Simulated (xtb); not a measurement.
# CH10Si4 (SMILES C1[SiH2][SiH2][SiH2][SiH2]1): levels of theory compared

Aim: a comparison of 3 runs (GFN2-xTB, GFN0-xTB, GFN1-xTB) of CH10Si4. 

The results are computed with xtb 6.7.1.

9 further runs of the same task are left out: 9 set aside as unsound or not needed.

## 1. Starting point

CH10Si4: 15 atoms, total charge 0, spin state singlet. As SMILES, `C1[SiH2][SiH2][SiH2][SiH2]1`. The Si4–H12 distance was set to 2.204 Å, away from the relaxed value. At this shape a bond of the SMILES string is far longer than usual.

Bond lengths: C1–Si2 1.915 Å, Si2–Si3 2.326 Å, Si3–Si4 2.337 Å, C1–Si5 1.915 Å, Si4–Si5 2.326 Å, C1–H6 1.089 Å, C1–H7 1.092 Å, Si2–H8 1.470 Å, Si2–H9 1.470 Å, Si3–H10 1.469 Å, Si3–H11 1.471 Å, Si4–H13 1.471 Å, Si5–H14 1.470 Å, Si5–H15 1.470 Å. Some angles: C1–Si2–Si3 104.1°, Si2–C1–Si5 115.8°, Si2–Si3–Si4 101.3°, Si3–Si4–Si5 101.3°, C1–Si5–Si4 104.1°, C1–Si2–H8 108.2°, C1–Si2–H9 107.7°, Si3–Si2–H8 117.4°, Si3–Si2–H9 113.5°, Si2–C1–H6 109.8°. A long bond or contact: Si4–H12 2.204 Å.

## 2. Energy and gradient at GFN2-xTB (run 1)

Input file .CHRG:

```
0
```

Input file .UHF:

```
0
```

Input file input.xyz:

```xyz
15

C     -1.132540     1.763772     0.644946
Si    -0.232920     0.855602     2.070996
Si     1.635910    -0.086288     1.055156
Si     0.987570    -0.078058    -1.189874
Si    -1.133300     0.865972    -1.046954
H     -2.155380     1.993192     0.941146
H     -0.644690     2.731222     0.506866
H      0.000430     1.821292     3.154556
H     -1.162410    -0.139888     2.624656
H      1.950940    -1.420788     1.583146
H      2.865450     0.676542     1.317926
H      0.965040    -2.073270    -2.125950
H      1.889530     0.690312    -2.060794
H     -1.512190     1.839362    -2.081404
H     -2.216300    -0.127968    -1.026044
```

The run is started by

```console
xtb input.xyz --gfn 2 --grad --json > run.log 2> xtb.err
```

Standard output:

```text
* xtb version 6.7.1
[...]
          :  # basis functions                  54          :
[...]
          :  # electrons                        30          :
[...]
          :  Hamiltonian                  GFN2-xTB          :
[...]
          :  net charge                          0          :
          :  unpaired electrons                  0          :
[...]
   *** convergence criteria satisfied after 15 iterations ***
[...]
         ::                     SUMMARY                     ::
         :::::::::::::::::::::::::::::::::::::::::::::::::::::
         :: total energy             -14.051521744752 Eh    ::
         :: gradient norm              0.059801237340 Eh/a0 ::
         :: HOMO-LUMO gap              2.473797451445 eV    ::
         ::.................................................::
         :: SCC energy               -14.186492883004 Eh    ::
         :: -> isotropic ES            0.039171398883 Eh    ::
         :: -> anisotropic ES          0.000012854287 Eh    ::
         :: -> anisotropic XC          0.009864142863 Eh    ::
         :: -> dispersion             -0.015817675574 Eh    ::
         :: repulsion energy           0.134971138252 Eh    ::
         :: add. restraining           0.000000000000 Eh    ::
         :: total charge               0.000000000000 e     ::
         :::::::::::::::::::::::::::::::::::::::::::::::::::::
[...]
        15        2.0000           -0.3490320              -9.4976 (HOMO)
        16                         -0.2581216              -7.0238 (LUMO)
[...]
     #   Z          covCN         q      C6AA      α(0)
     1   6          3.593    -0.269    26.760     7.492
     2  14          3.679     0.365   100.689    19.225
     3  14          3.706     0.286   102.593    19.397
     4  14          2.800     0.340   181.428    29.570
     5  14          3.679     0.372   100.512    19.208
     6   1          0.925     0.010     2.884     2.656
     7   1          0.924    -0.003     3.111     2.758
     8   1          0.916    -0.111     5.950     3.815
     9   1          0.916    -0.124     6.470     3.978
    10   1          0.917    -0.127     6.594     4.016
    11   1          0.916    -0.122     6.385     3.952
    12   1          0.010    -0.285    49.939    12.921
    13   1          0.916    -0.100     5.575     3.693
    14   1          0.916    -0.112     5.990     3.828
[...]
          | TOTAL ENERGY              -14.051521744752 Eh   |
          | GRADIENT NORM               0.059801237340 Eh/α |
          | HOMO-LUMO GAP               2.473797451445 eV   |
           -------------------------------------------------
[...]
```

Standard error:

```text
normal termination of xtb
```

It took 0.034 s on 1 thread of Arm Neoverse V1, shared host.

## 3. Energy and forces at GFN0-xTB (run 2)

Input file xtb.inp:

```
$chrg 0
$spin 0
$end
```

Input file start.xyz:

```xyz
15
CH10Si4
C     -1.13254000     1.76377200     0.64494600
Si    -0.23292000     0.85560200     2.07099600
Si     1.63591000    -0.08628800     1.05515600
Si     0.98757000    -0.07805800    -1.18987400
Si    -1.13330000     0.86597200    -1.04695400
H     -2.15538000     1.99319200     0.94114600
H     -0.64469000     2.73122200     0.50686600
H      0.00043000     1.82129200     3.15455600
H     -1.16241000    -0.13988800     2.62465600
H      1.95094000    -1.42078800     1.58314600
H      2.86545000     0.67654200     1.31792600
H      0.96504000    -2.07327000    -2.12595000
H      1.88953000     0.69031200    -2.06079400
H     -1.51219000     1.83936200    -2.08140400
H     -2.21630000    -0.12796800    -1.02604400
```

The run is started by

```console
xtb --json --gfn 0 --input xtb.inp --grad -- start.xyz | tee start.out
```

Standard output:

```text
* xtb version 6.7.1
[...]
          :  # basis functions                  64          :
[...]
          :  # electrons                        30          :
[...]
 Zeroth order Hamiltonian       ...        0 min,  0.001 sec ( 11.562%)
[...]
         ::                     SUMMARY                     ::
         :::::::::::::::::::::::::::::::::::::::::::::::::::::
         :: total energy             -14.878790741391 Eh    ::
         :: gradient norm              0.026934189869 Eh/a0 ::
         :: HOMO-LUMO gap              1.424426426479 eV    ::
         ::.................................................::
         :: H0 energy                -14.937405735433 Eh    ::
         :: repulsion energy           0.166740901684 Eh    ::
         :: electrostat energy        -0.102393978263 Eh    ::
         :: -> Gsolv                   0.000000000000 Eh    ::
         ::    -> Gsasa                0.000000000000 Eh    ::
         ::    -> Gshift               0.000000000000 Eh    ::
         :: dispersion energy         -0.005731929379 Eh    ::
         :: short-range corr.          0.000000000000 Eh    ::
         :: add. restraining           0.000000000000 Eh    ::
         :: total charge               0.000000000000 e     ::
         :::::::::::::::::::::::::::::::::::::::::::::::::::::
[...]
        15        2.0000           -0.3572448              -9.7211 (HOMO)
        16                         -0.3048981              -8.2967 (LUMO)
[...]
     #   Z          covCN         q      C6AA      α(0)
     1   6          3.593    -0.720    45.165     9.828
     2  14          3.679     0.414   140.465    21.916
     3  14          3.706     0.271   145.471    22.292
     4  14          2.800     0.258   211.126    31.135
     5  14          3.679     0.412   140.537    21.921
     6   1          0.925     0.180     1.204     1.716
     7   1          0.924     0.155     1.360     1.824
     8   1          0.916    -0.119     6.263     3.914
     9   1          0.916    -0.122     6.398     3.956
    10   1          0.917    -0.127     6.616     4.023
    11   1          0.916    -0.125     6.514     3.992
    12   1          0.010    -0.107    14.507     6.964
    13   1          0.916    -0.130     6.723     4.056
    14   1          0.916    -0.119     6.265     3.915
[...]
          | TOTAL ENERGY              -14.878790741391 Eh   |
          | GRADIENT NORM               0.026934189869 Eh/α |
          | HOMO-LUMO GAP               1.424426426479 eV   |
           -------------------------------------------------
[...]
```

Standard error:

```text
normal termination of xtb
```

It took 0.026 s on 1 thread of Arm Neoverse V1, shared host.

## 4. Energy and gradient at GFN1-xTB (run 3)

Input file geom.xyz:

```xyz
15

C     -1.13254     1.76377     0.64495
Si    -0.23292     0.85560     2.07100
Si     1.63591    -0.08629     1.05516
Si     0.98757    -0.07806    -1.18987
Si    -1.13330     0.86597    -1.04695
H     -2.15538     1.99319     0.94115
H     -0.64469     2.73122     0.50687
H      0.00043     1.82129     3.15456
H     -1.16241    -0.13989     2.62466
H      1.95094    -1.42079     1.58315
H      2.86545     0.67654     1.31793
H      0.96504    -2.07327    -2.12595
H      1.88953     0.69031    -2.06079
H     -1.51219     1.83936    -2.08140
H     -2.21630    -0.12797    -1.02604
```

The run is started by

```console
xtb geom.xyz --gfn 1 --grad --uhf 0 --parallel 1 | tee run.log
```

Standard output:

```text
* xtb version 6.7.1
[...]
          :  # basis functions                  64          :
[...]
          :  # electrons                        30          :
[...]
          :  Hamiltonian                  GFN1-xTB          :
[...]
          :  net charge                          0          :
          :  unpaired electrons                  0          :
[...]
   *** convergence criteria satisfied after 10 iterations ***
[...]
         ::                     SUMMARY                     ::
         :::::::::::::::::::::::::::::::::::::::::::::::::::::
         :: total energy             -14.816138125300 Eh    ::
         :: gradient norm              0.079182115343 Eh/a0 ::
         :: HOMO-LUMO gap              2.527120402493 eV    ::
         ::.................................................::
         :: SCC energy               -14.950928538907 Eh    ::
         :: -> electrostatic           0.015346607714 Eh    ::
         :: repulsion energy           0.142829936745 Eh    ::
         :: dispersion energy         -0.008039523138 Eh    ::
         :: halogen bond corr.         0.000000000000 Eh    ::
         :: add. restraining           0.000000000000 Eh    ::
         :: total charge               0.000000000000 e     ::
         :::::::::::::::::::::::::::::::::::::::::::::::::::::
[...]
        15        2.0000           -0.4021688             -10.9436 (HOMO)
        16                         -0.3092988              -8.4164 (LUMO)
[...]
          | TOTAL ENERGY              -14.816138125300 Eh   |
          | GRADIENT NORM               0.079182115343 Eh/α |
          | HOMO-LUMO GAP               2.527120402493 eV   |
           -------------------------------------------------
[...]
```

Standard error:

```text
normal termination of xtb
```

Wall time 0.038 s (1 thread of Arm Neoverse V1, shared host).

## 5. Overview of the runs

| run | level | energy (Eh) | dipole moment (D) | HOMO energy (eV) | LUMO energy (eV) | wall time |
| --- | --- | --- | --- | --- | --- | --- |
| 1 | GFN2-xTB | -14.051522 | 2.77 | -9.50 | -7.02 | 0.034 s |
| 2 | GFN0-xTB | -14.878791 | 5.68 | -9.72 | -8.30 | 0.026 s |
| 3 | GFN1-xTB | -14.816138 | 3.13 | -10.94 | -8.42 | 0.038 s |

## 6. What came out

| quantity | value |
| --- | --- |
| run 3: total energy | -14.81614 Eh |
| run 3: dipole moment | 3.13 D |
| run 3: HOMO energy | -10.94 eV |
| run 3: LUMO energy | -8.42 eV |
| run 3: HOMO–LUMO gap | 2.53 eV |
| run 3: dispersion energy | -21.11 kJ/mol |
| run 3: largest force on an atom | 2.906 eV/Å |

What this shows: The dipole moment (its size) runs from 2.77 D (GFN2-xTB) to 5.68 D (GFN0-xTB). The HOMO–LUMO gap runs from 1.42 eV (GFN0-xTB) to 2.53 eV (GFN1-xTB). Force-field and semi-empirical energies have zeros of their own, so their totals don't compare. All runs together took 0.098 s, the longest 0.038 s.
